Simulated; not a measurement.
# Cl- + LiI (LiICl−): an exchange reaction of three atoms

How does the energy of Cl- + LiI (the system Cl + ILi), charge −1 change over two coordinates at once? A grid of runs gives the map.

Computed with an electronic-structure code. Level: RKS PBE0-D4/def2-SVPD.

### Step 1. The part Cl− alone

The input, input.yaml:

```yaml
crystal:
  periodic: [false, false, false]
  atoms:
    - { symbol: Cl, position_ang: [0.0, 0.0, 0.0] }
total_charge: -1
basis:
  gaussian: { orbitals: def2-SVPD }
hamiltonian:
  xc: pbe0
```

Launch:

```console
$ dft run input.yaml --threads 1 --pin off --max-ram 2560MiB --backend cpu --events-out ev --progress --plain --runs-dir out
```

Log:

```text
Warning: RAYON_NUM_THREADS=1 ignored (pool sized by the plan → 1); use --threads N
Engine: dft, aarch64-unknown-linux-gnu
Functional definition: PBE0
  parameter a = 0.25
  parameter kappa = 0.804
  parameter beta = 0.06672455060314922
  exchange = (1 - a)*pbe_x(kappa = kappa, mu = beta*pi^2/3) + a*exact_x
  correlation = pbe_c(beta = beta)
241 factors; their error is unknown
mean field evaluation 1: about -12514.4560 eV, gradient 2.8e1 eV
mean field evaluation 2: about -12514.5156 eV, gradient 2.9e1 eV
mean field evaluation 4: about -12516.6743 eV, gradient 1.3e-1 eV
mean field evaluation 8: about -12516.7547 eV, gradient 1.6e-4 eV
mean field -12516.75470856 eV, -459.9822513785 hartree, gradient 1.4e-6 eV, S^2 0.000000; 0 other end points of the search recorded, 0 dependent functions left out
reference -12516.75472559 eV, -459.9822520042 hartree; 9, 9 occupied and 18, 18 virtual orbitals, 241 factors
Total energy: -12516.75472559 eV, -459.9822520042 hartree
```

Run time: 0.19 s. Hardware: 1 thread of Arm Neoverse V1, shared host; peak memory 0.061 GiB.

### Step 2. The part LiI alone

The input, input.yaml:

```yaml
crystal:
  periodic: [false, false, false]
  atoms:
    - { symbol: Li, position_ang: [0.0, 0.0, 0.0] }
    - { symbol: I, position_ang: [2.67, 0.0, 0.0] }
basis:
  gaussian: { orbitals: def2-SVPD }
hamiltonian:
  xc: pbe0
  dispersion: d4
output:
  forces: true
relax:
  f_tol: 0.003
  max_steps: 120
```

Launch:

```console
$ dft run input.yaml --threads 1 --pin off --max-ram 2560MiB --backend cpu --events-out ev --progress --plain --runs-dir out
```

Log:

```text
Warning: RAYON_NUM_THREADS=1 ignored (pool sized by the plan → 1); use --threads N
The last accepted step is kept in <dir> (removed where the run ends without a failure and the disk answers)
Engine: dft, aarch64-unknown-linux-gnu
Functional definition: PBE0
  parameter a = 0.25
  parameter kappa = 0.804
  parameter beta = 0.06672455060314922
  exchange = (1 - a)*pbe_x(kappa = kappa, mu = beta*pi^2/3) + a*exact_x
  correlation = pbe_c(beta = beta)
690 factors; integrals over basis functions are off by at most 1.3e-4 eV
mean field evaluation 1: about -8306.2546 eV, gradient 1.3e1 eV
mean field evaluation 2: about -8306.3182 eV, gradient 1.5e1 eV
mean field evaluation 4: about -8307.0182 eV, gradient 4.7e-1 eV
mean field evaluation 8: about -8307.0188 eV, gradient 2.1e-4 eV
mean field -8307.01876300 eV, -305.2773088408 hartree, gradient 5.5e-5 eV, S^2 0.000000; 0 other end points of the search recorded, 0 dependent functions left out
the calculation of the forces begins
reference -8307.01879422 eV, -305.2773099879 hartree; 14, 14 occupied and 33, 33 virtual orbitals, 690 factors
relax step   1: F+E_penalty+E_count = -8307.03269397 eV  Δ(F+E_penalty+E_count) = +0.000e0 eV  max|allowed force component| = 1.030e0 eV/Å  Δτ_max = 0.0000 Å  (22 SCF iters, accepted)
these checks for a lower state are left out or cut short: starts, cluster_reference, orbital_swaps, neighbouring_geometries, increment
690 factors; integrals over basis functions are off by at most 1.5e-4 eV
mean field evaluation 16: about -8307.1404 eV, gradient 1.3e-3 eV
mean field -8307.14037140 eV, -305.2817778671 hartree, gradient 8.8e-6 eV, S^2 0.000000; 0 other end points of the search recorded, 0 dependent functions left out
the calculation of the forces begins
reference -8307.14040192 eV, -305.2817789884 hartree; 14, 14 occupied and 33, 33 virtual orbitals, 690 factors
relax step   2: F+E_penalty+E_count = -8307.15426796 eV  Δ(F+E_penalty+E_count) = -1.216e-1 eV  max|allowed force component| = 8.427e-1 eV/Å  Δτ_max = 0.1950 Å  (26 SCF iters, accepted)
these checks for a lower state are left out or cut short: starts, cluster_reference, orbital_swaps, neighbouring_geometries, increment
690 factors; integrals over basis functions are off by at most 1.5e-4 eV
mean field -8307.18502553 eV, -305.2834188761 hartree, gradient 5.4e-5 eV, S^2 0.000000; 0 other end points of the search recorded, 0 dependent functions left out
the calculation of the forces begins
reference -8307.18505635 eV, -305.2834200087 hartree; 14, 14 occupied and 33, 33 virtual orbitals, 690 factors
relax step   3: F+E_penalty+E_count = -8307.19890873 eV  Δ(F+E_penalty+E_count) = -4.464e-2 eV  max|allowed force component| = 5.742e-2 eV/Å  Δτ_max = 0.0620 Å  (22 SCF iters, accepted)
these checks for a lower state are left out or cut short: starts, cluster_reference, orbital_swaps, neighbouring_geometries, increment
690 factors; integrals over basis functions are off by at most 1.5e-4 eV
mean field evaluation 32: about -8307.1853 eV, gradient 1.8e-5 eV
mean field -8307.18530538 eV, -305.2834291602 hartree, gradient 1.8e-5 eV, S^2 0.000000; 0 other end points of the search recorded, 0 dependent functions left out
the calculation of the forces begins
reference -8307.18533617 eV, -305.2834302918 hartree; 14, 14 occupied and 33, 33 virtual orbitals, 690 factors
relax step   4: F+E_penalty+E_count = -8307.19918969 eV  Δ(F+E_penalty+E_count) = -2.810e-4 eV  max|allowed force component| = 4.132e-3 eV/Å  Δτ_max = 0.0052 Å  (20 SCF iters, accepted)
these checks for a lower state are left out or cut short: starts, cluster_reference, orbital_swaps, neighbouring_geometries, increment
690 factors; integrals over basis functions are off by at most 1.5e-4 eV
mean field -8307.18530686 eV, -305.2834292146 hartree, gradient 1.6e-5 eV, S^2 0.000000; 0 other end points of the search recorded, 0 dependent functions left out
the calculation of the forces begins
reference -8307.18533765 eV, -305.2834303463 hartree; 14, 14 occupied and 33, 33 virtual orbitals, 690 factors
relax step   5: F+E_penalty+E_count = -8307.19919108 eV  Δ(F+E_penalty+E_count) = -1.393e-6 eV  max|allowed force component| = 6.355e-4 eV/Å  Δτ_max = 0.0004 Å  (16 SCF iters, accepted)
690 factors; integrals over basis functions are off by at most 1.5e-4 eV
mean field -8307.18530686 eV, -305.2834292146 hartree, gradient 1.6e-5 eV, S^2 0.000000; 1 other end points of the search recorded, 0 dependent functions left out
the calculation of the forces begins
reference -8307.18533765 eV, -305.2834303463 hartree; 14, 14 occupied and 33, 33 virtual orbitals, 690 factors
Total energy: -8307.19922188 eV, -305.2839405821 hartree
Atom 0 at     0.137800    -0.000000     0.000000 Å, force     0.000635    -0.000000    -0.000000 eV/Å
Atom 1 at     2.532200     0.000000    -0.000000 Å, force    -0.000635     0.000000     0.000000 eV/Å
Dipole moment:    -1.517321     0.000000     0.000000 e Å
```

It took 8.3 s on 1 thread of Arm Neoverse V1, shared host; peak memory 0.1 GiB.

The steps of the relaxation:

| step | energy from step 1 (eV) | largest force component (eV/Å) |
| --- | --- | --- |
| 1 | 0.0000 | 1.0298 |
| 2 | -0.1216 | 0.8427 |
| 3 | -0.1662 | 0.0574 |
| 4 | -0.1665 | 0.0041 |
| 5 | -0.1665 | 0.0006 |

The bond:

| bond | before (Å) | after (Å) | change (Å) |
| --- | --- | --- | --- |
| Li1–I2 | 2.670 | 2.394 | -0.276 |

### Step 3. The grid

The axes are (1) distance Cl1–Li2: 17 values from 1.840 to 3.840 Å; (2) distance Li2–I3: 17 values from 2.136 to 4.136 Å.

Nothing else is relaxed (the angle Cl1–Li2–I3 is fixed at 180 degrees). Energies count from Cl with charge -1 far from the relaxed LiI (each part in its own basis).

Below, 3 of the grid's runs; all are launched alike.

### Step 4. Grid point distance Cl1–Li2 = 2.399 Å, distance Li2–I3 = 3.365 Å

The input, input.yaml:

```yaml
crystal:
  periodic: [false, false, false]
  atoms:
    - { symbol: Cl, position_ang: [-2.399, 0.0, 0.0] }
    - { symbol: Li, position_ang: [0.0, 0.0, 0.0] }
    - { symbol: I, position_ang: [3.365, 0.0, 0.0] }
total_charge: -1
basis:
  gaussian: { orbitals: def2-SVPD }
hamiltonian:
  xc: pbe0
  dispersion: d4
output:
  forces: true
```

Launch:

```console
$ dft run input.yaml --threads 1 --pin off --max-ram 2560MiB --backend cpu --events-out ev --progress --plain --runs-dir out
```

Log:

```text
Warning: RAYON_NUM_THREADS=1 ignored (pool sized by the plan → 1); use --threads N
Engine: dft, aarch64-unknown-linux-gnu
Functional definition: PBE0
  parameter a = 0.25
  parameter kappa = 0.804
  parameter beta = 0.06672455060314922
  exchange = (1 - a)*pbe_x(kappa = kappa, mu = beta*pi^2/3) + a*exact_x
  correlation = pbe_c(beta = beta)
854 factors; integrals over basis functions are off by at most 1.7e-4 eV
mean field evaluation 1: about -20825.8744 eV, gradient 4.6e0 eV
mean field evaluation 2: about -20825.9235 eV, gradient 2.6e0 eV
mean field evaluation 4: about -20825.9472 eV, gradient 1.1e0 eV
mean field evaluation 8: about -20825.9648 eV, gradient 7.9e-3 eV
mean field evaluation 16: about -20825.9648 eV, gradient 6.3e-6 eV
mean field -20825.96476952 eV, -765.3400889340 hartree, gradient 6.3e-6 eV, S^2 0.000000; 0 other end points of the search recorded, 0 dependent functions left out
the calculation of the forces begins
reference -20825.96479989 eV, -765.3400900499 hartree; 23, 23 occupied and 51, 51 virtual orbitals, 854 factors
Total energy: -20825.99006077 eV, -765.3410183703 hartree
Atom 0 at    -2.399000     0.000000     0.000000 Å, force     1.058653     0.000000    -0.000000 eV/Å
Atom 1 at     0.000000     0.000000     0.000000 Å, force    -0.308133    -0.000000     0.000000 eV/Å
Atom 2 at     3.365000     0.000000     0.000000 Å, force    -0.750520     0.000000    -0.000000 eV/Å
Dipole moment:     0.991599    -0.000000    -0.000000 e Å
```

Run time: 2.9 s. Hardware: 1 thread of Arm Neoverse V1, shared host; peak memory 0.14 GiB.

Energy on the map's scale: −47.0 kcal/mol.

### Step 5. Grid point distance Cl1–Li2 = 2.170 Å, distance Li2–I3 = 2.577 Å

The input, input.yaml:

```yaml
crystal:
  periodic: [false, false, false]
  atoms:
    - { symbol: Cl, position_ang: [-2.17, 0.0, 0.0] }
    - { symbol: Li, position_ang: [0.0, 0.0, 0.0] }
    - { symbol: I, position_ang: [2.577, 0.0, 0.0] }
total_charge: -1
basis:
  gaussian: { orbitals: def2-SVPD }
hamiltonian:
  xc: pbe0
  dispersion: d4
output:
  forces: true
```

Launch:

```console
$ dft run input.yaml --threads 1 --pin off --max-ram 2560MiB --backend cpu --events-out ev --progress --plain --runs-dir out
```

Log:

```text
Warning: RAYON_NUM_THREADS=1 ignored (pool sized by the plan → 1); use --threads N
Engine: dft, aarch64-unknown-linux-gnu
Functional definition: PBE0
  parameter a = 0.25
  parameter kappa = 0.804
  parameter beta = 0.06672455060314922
  exchange = (1 - a)*pbe_x(kappa = kappa, mu = beta*pi^2/3) + a*exact_x
  correlation = pbe_c(beta = beta)
854 factors; integrals over basis functions are off by at most 1.7e-4 eV
mean field evaluation 1: about -20826.5045 eV, gradient 4.4e0 eV
mean field evaluation 2: about -20826.5359 eV, gradient 1.7e0 eV
mean field evaluation 4: about -20826.5412 eV, gradient 5.2e-1 eV
mean field evaluation 8: about -20826.5602 eV, gradient 3.7e-3 eV
mean field -20826.56019768 eV, -765.3619705153 hartree, gradient 1.6e-5 eV, S^2 0.000000; 0 other end points of the search recorded, 0 dependent functions left out
the calculation of the forces begins
reference -20826.56022595 eV, -765.3619715540 hartree; 23, 23 occupied and 51, 51 virtual orbitals, 854 factors
Total energy: -20826.59646102 eV, -765.3633031683 hartree
Atom 0 at    -2.170000     0.000000     0.000000 Å, force     0.118328     0.000000     0.000000 eV/Å
Atom 1 at     0.000000     0.000000     0.000000 Å, force    -0.093012    -0.000000    -0.000000 eV/Å
Atom 2 at     2.577000     0.000000     0.000000 Å, force    -0.025316     0.000000     0.000000 eV/Å
Dipole moment:     1.075917     0.000000    -0.000000 e Å
```

Wall time 3 s (1 thread of Arm Neoverse V1, shared host); peak memory 0.14 GiB.

That is −60.9 kcal/mol from the zero.

### Step 6. The run at distance Cl1–Li2 = 3.679 Å, distance Li2–I3 = 4.136 Å

The input, input.yaml:

```yaml
crystal:
  periodic: [false, false, false]
  atoms:
    - { symbol: Cl, position_ang: [-3.679, 0.0, 0.0] }
    - { symbol: Li, position_ang: [0.0, 0.0, 0.0] }
    - { symbol: I, position_ang: [4.136, 0.0, 0.0] }
total_charge: -1
basis:
  gaussian: { orbitals: def2-SVPD }
hamiltonian:
  xc: pbe0
  dispersion: d4
output:
  forces: true
```

Launch:

```console
$ dft run input.yaml --threads 1 --pin off --max-ram 2560MiB --backend cpu --events-out ev --progress --plain --runs-dir out
```

Log:

```text
Warning: RAYON_NUM_THREADS=1 ignored (pool sized by the plan → 1); use --threads N
Engine: dft, aarch64-unknown-linux-gnu
Functional definition: PBE0
  parameter a = 0.25
  parameter kappa = 0.804
  parameter beta = 0.06672455060314922
  exchange = (1 - a)*pbe_x(kappa = kappa, mu = beta*pi^2/3) + a*exact_x
  correlation = pbe_c(beta = beta)
854 factors; integrals over basis functions are off by at most 1.9e-4 eV
mean field evaluation 1: about -20823.6283 eV, gradient 6.2e0 eV
mean field evaluation 2: about -20823.6884 eV, gradient 7.5e0 eV
mean field evaluation 4: about -20823.8925 eV, gradient 7.5e-1 eV
mean field evaluation 8: about -20823.9061 eV, gradient 2.5e-2 eV
mean field evaluation 16: about -20823.9061 eV, gradient 6.4e-5 eV
mean field -20823.90606870 eV, -765.2644330743 hartree, gradient 6.4e-5 eV, S^2 0.000000; 0 other end points of the search recorded, 0 dependent functions left out
the calculation of the forces begins
reference -20823.90610513 eV, -765.2644344129 hartree; 23, 23 occupied and 51, 51 virtual orbitals, 854 factors
Total energy: -20823.97835637 eV, -765.2670895971 hartree
Atom 0 at    -3.679000     0.000000     0.000000 Å, force     0.911036     0.000000     0.000000 eV/Å
Atom 1 at     0.000000     0.000000     0.000000 Å, force    -0.176833    -0.000000     0.000000 eV/Å
Atom 2 at     4.136000     0.000000     0.000000 Å, force    -0.734203     0.000000    -0.000000 eV/Å
Dipole moment:     1.867830    -0.000000     0.000000 e Å
```

It took 2.7 s on 1 thread of Arm Neoverse V1, shared host; peak memory 0.13 GiB.

Energy on the map's scale: −0.6 kcal/mol.

### Step 7. Energy over the grid

289 points were computed. Energies in kcal/mol, from Cl with charge -1 far from the relaxed LiI (each part in its own basis); the table lists every other line.

```tsv
distance Li2–I3 (Å) ↓, distance Cl1–Li2 (Å) →	1.840	1.974	2.170	2.399	2.652	2.926	3.216	3.521	3.840
4.136	−32.9	−39.1	−40.1	−35.4	−27.7	−19.8	−11.7	−4.0	2.7
3.817	−36.5	−42.9	−44.1	−39.7	−32.3	−24.7	−17.1	−9.7	−3.3
3.512	−40.5	−47.1	−48.6	−44.5	−37.3	−29.5	−22.7	−15.8	−9.7
3.222	−44.7	−51.4	−53.2	−49.5	−42.7	−34.9	−27.7	−21.3	−15.5
2.948	−48.5	−55.4	−57.5	−54.1	−47.7	−40.3	−33.2	−27.0	−21.5
2.695	−50.9	−58.0	−60.4	−57.3	−51.3	−44.3	−37.6	−31.6	−26.4
2.466	−50.5	−57.8	−60.5	−57.7	−52.0	−45.4	−39.0	−33.3	−28.4
2.270	−45.8	−53.3	−56.1	−53.6	−48.2	−41.9	−35.7	−30.3	−25.6
2.136	−38.3	−45.7	−48.7	−46.3	−41.1	−35.0	−29.0	−23.8	−19.2
```

On the same grid, largest force on an atom (eV/Å):

```tsv
distance Li2–I3 (Å) ↓, distance Cl1–Li2 (Å) →	1.840	1.974	2.170	2.399	2.652	2.926	3.216	3.521	3.840
4.136	3.52	1.57	0.50	1.20	1.34	1.20	1.18	1.00	0.83
3.817	3.66	1.71	0.59	1.14	1.31	1.10	1.13	0.96	0.87
3.512	3.80	1.85	0.67	1.09	1.29	1.13	1.00	0.91	0.92
3.222	3.89	1.94	0.71	1.03	1.24	1.18	0.98	0.85	0.88
2.948	3.87	1.92	0.62	0.96	1.18	1.13	0.97	0.90	0.95
2.695	3.62	1.68	0.32	0.90	1.11	1.07	0.93	0.78	0.68
2.466	3.43	1.47	0.49	1.17	1.32	1.22	1.02	0.82	0.63
2.270	3.46	1.73	1.73	2.42	2.58	2.49	2.30	2.10	1.92
2.136	3.47	3.25	3.24	3.93	4.10	4.01	3.83	3.64	3.46
```

### Step 8. Outcome

| quantity | value |
| --- | --- |
| lowest point | distance Cl1–Li2 = 2.170 Å, distance Li2–I3 = 2.577 Å, −60.9 kcal/mol |
| highest computed point | distance Cl1–Li2 = 3.840 Å, distance Li2–I3 = 4.136 Å, 63.6 kcal/mol above the lowest |
| largest force on an atom (eV/Å) | 0.12 at distance Cl1–Li2 = 2.170 Å, distance Li2–I3 = 2.577 Å to 4.10 at distance Cl1–Li2 = 2.652 Å, distance Li2–I3 = 2.136 Å; 0.12 at the lowest point |
| time for the whole task | 18 min on 1 thread, shared host |

The lowest computed point is at distance Cl1–Li2 = 2.170 Å, distance Li2–I3 = 2.577 Å, −60.9 kcal/mol from Cl with charge -1 far from the relaxed LiI (each part in its own basis). No other kind of well shows on this grid. The highest computed point, distance Cl1–Li2 = 3.840 Å, distance Li2–I3 = 4.136 Å, lies 63.6 kcal/mol above the lowest. Round the minimum the two coordinates are nearly uncoupled. 
